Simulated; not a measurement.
**Ac⁺ in [Hg] 6p5 7s2 7p1: an all-electron calculation**

What are the levels of the actinium ion Ac+, how large are its shells, and how does its energy divide?

Program: a radial shooting solver on a logarithmic mesh, Libxc functionals. Level of theory: scalar-relativistic Kohn-Sham, PBEsol, spin-polarised, spherical densities, finite nucleus; open shells are filled with parallel spins first. These are calculated values, not measurements, unless marked.

### Step 1. The atom as given

| Quantity | Value |
| --- | --- |
| element | actinium (Z = 89) |
| charge | +1 |
| electrons | 88 |
| configuration | [Hg] 6p5 7s2 7p1 |
| nuclear rms radius | 5.6697 fm |

Outer shells as boxes (Hund's rule):

Ac⁺
```
[Hg] core
6p [↑↓][↑↓][↑ ]
7s [↑↓]
7p [↑ ][  ][  ]
```

In the logs a row gives level, spin channel, occupation and eigenvalue; Etot, Ekin, Encl (electron-nucleus), Eh (Hartree) and Exc are energies, all in hartree; err is the last residual, it the number of iterations.

### Step 2. The calculation

Settings of this run:

```text
Z 89
configuration [Hg] 6p5 7s2 7p1
relativity scalar-relativistic
functional pbe_sol,pbe_sol
spin polarised
nucleus finite rms 5.6697 fm
c 137.035999084
```

What it wrote:

```text
1s      1   1.0000       -3930.99137088
2s      1   1.0000        -726.19087212
2p      1   3.0000        -610.37666966
3s      1   1.0000        -181.45249215
3p      1   3.0000        -149.00003913
3d      1   5.0000        -119.28849325
4s      1   1.0000         -45.42584988
4p      1   3.0000         -34.80440967
4d      1   5.0000         -23.59453766
4f      1   7.0000         -11.53130134
5s      1   1.0000         -10.11666640
5p      1   3.0000          -6.90549430
5d      1   5.0000          -3.41345236
6s      1   1.0000          -1.93987696
6p      1   3.0000          -1.15971092
7s      1   1.0000          -0.41854657
7p      1   1.0000          -0.26020469
1s      2   1.0000       -3930.98976196
2s      2   1.0000        -726.19007231
2p      2   3.0000        -610.37543299
3s      2   1.0000        -181.45148507
3p      2   3.0000        -148.99892144
3d      2   5.0000        -119.28743877
4s      2   1.0000         -45.42424668
4p      2   3.0000         -34.80270332
4d      2   5.0000         -23.59265845
4f      2   7.0000         -11.52930961
5s      2   1.0000         -10.11250193
5p      2   3.0000          -6.90129211
5d      2   5.0000          -3.40648002
6s      2   1.0000          -1.91245243
6p      2   2.0000          -1.13014317
7s      2   1.0000          -0.39641610
7p      2   0.0000          -0.23551418
Etot -25684.036328502847
Ekin 29779.07946209326
Encl -64618.582585779215
Eh 9593.250929788577
Exc -437.78413460547404
err 6.209410438137233e-09
it 14
```

### Step 3. Radial structure

Sizes of the orbitals, from the radial functions (bohr):

```
  level  occupation  energy (eV)      <r>  outermost maximum (interpolated)  90 % within  nodes
  1s up           1      -106968  0.01434                           0.00862       0.0265      0
1s down           1      -106968  0.01434                           0.00862       0.0265      0
  2s up           1     -19760.7  0.06023                            0.0508       0.0939      1
2s down           1     -19760.6  0.06023                            0.0508       0.0939      1
  2p up           3     -16609.2  0.05563                            0.0430       0.0909      0
2p down           3     -16609.2  0.05563                            0.0430       0.0909      0
  3s up           1      -4937.6   0.1553                             0.144        0.228      2
3s down           1      -4937.5   0.1553                             0.144        0.228      2
  3p up           3      -4054.5   0.1588                             0.145        0.238      1
3p down           3      -4054.5   0.1588                             0.145        0.238      1
  3d up           5      -3246.0   0.1442                             0.119        0.223      0
3d down           5      -3246.0   0.1442                             0.119        0.223      0
  4s up           1      -1236.1   0.3379                             0.320        0.483      3
4s down           1      -1236.1   0.3379                             0.320        0.483      3
  4p up           3      -947.08   0.3626                             0.341        0.524      2
4p down           3      -947.03   0.3626                             0.341        0.524      2
  4d up           5      -642.04   0.3774                             0.345        0.559      1
4d down           5      -641.99   0.3774                             0.345        0.559      1
  4f up           7      -313.78   0.3787                             0.302        0.590      0
4f down           7      -313.73   0.3787                             0.302        0.590      0
  5s up           1      -275.29   0.7141                             0.674         1.01      4
5s down           1      -275.18   0.7141                             0.674         1.01      4
  5p up           3      -187.91   0.8044                             0.748         1.15      3
5p down           3      -187.79   0.8042                             0.748         1.15      3
  5d up           5      -92.885   0.9598                             0.857         1.40      2
5d down           5      -92.695   0.9582                             0.857         1.40      2
  6s up           1      -52.787    1.579                              1.46         2.23      5
6s down           1      -52.040    1.576                              1.45         2.23      5
  6p up           3      -31.557    1.909                              1.72         2.73      4
6p down           2      -30.753    1.912                              1.72         2.74      4
  7s up           1      -11.389    3.712                              3.40         5.25      6
7s down           1      -10.787    3.693                              3.37         5.24      6
  7p up           1       -7.081    4.660                              4.28         6.59      5
7p down           0       -6.409    4.695                              4.26         6.69      5
```

Radial density 4πr²ρ:

```
r (bohr)  4πr²ρ (e/bohr)
0.000564           8.348
0.000919           16.54
 0.00149           31.07
 0.00242           55.15
 0.00391           87.41
 0.00637           118.3
  0.0103           126.3
  0.0168           112.8
  0.0273           133.7
  0.0441           173.1
  0.0719           138.8
   0.116           163.9
   0.189           108.8
   0.306           116.8
   0.498           52.69
   0.812           30.66
    1.31           11.10
    2.14           3.809
    3.45           1.253
    5.63          0.3488
```

Slater integrals of the outer shells (eV):

```
integral  shells  value
      F0  7p, 7p  5.253
      F2  7p, 7p  2.930
      F0  7p, 7s  5.766
      G1  7p, 7s  3.382
      F0  7p, 6p  6.514
      F2  7p, 6p  1.765
      G0  7p, 6p  0.312
      G2  7p, 6p  0.441
      F0  7p, 6s  6.642
      G1  7p, 6s  0.563
```

X-ray form factor f at sin θ/λ (1/Å): 0.05: 86.27, 0.15: 78.22, 0.25: 70.29, 0.4: 59.55, 0.6: 48.51, 1: 33.85, 1.5: 22.93.

### Step 4. Summary of results

```
                        quantity                   value
                    total energy     -25684.0363 hartree
exchange-correlation share of it                  1.70 %
                            −T/E                  1.1594
          highest occupied level        7p up, -7.081 eV
    most extended occupied level  7p up, <r> = 4.66 bohr
 radius at density 0.001 e/bohr³               5.52 bohr
    maxima of the radial density                       4
```

What this shows: 7 principal shells are occupied and 4 maxima appear in the radial density; where shells overlap, one shows as a shoulder or not at all. Relativity lifts −T/E to 1.159. This is not the tabulated ground configuration, so its levels and sizes aren't those of the ground state, and no measured value stands beside it.

Time and hardware: the run behind this took 0.42 s of wall time on one thread (processor not recorded).
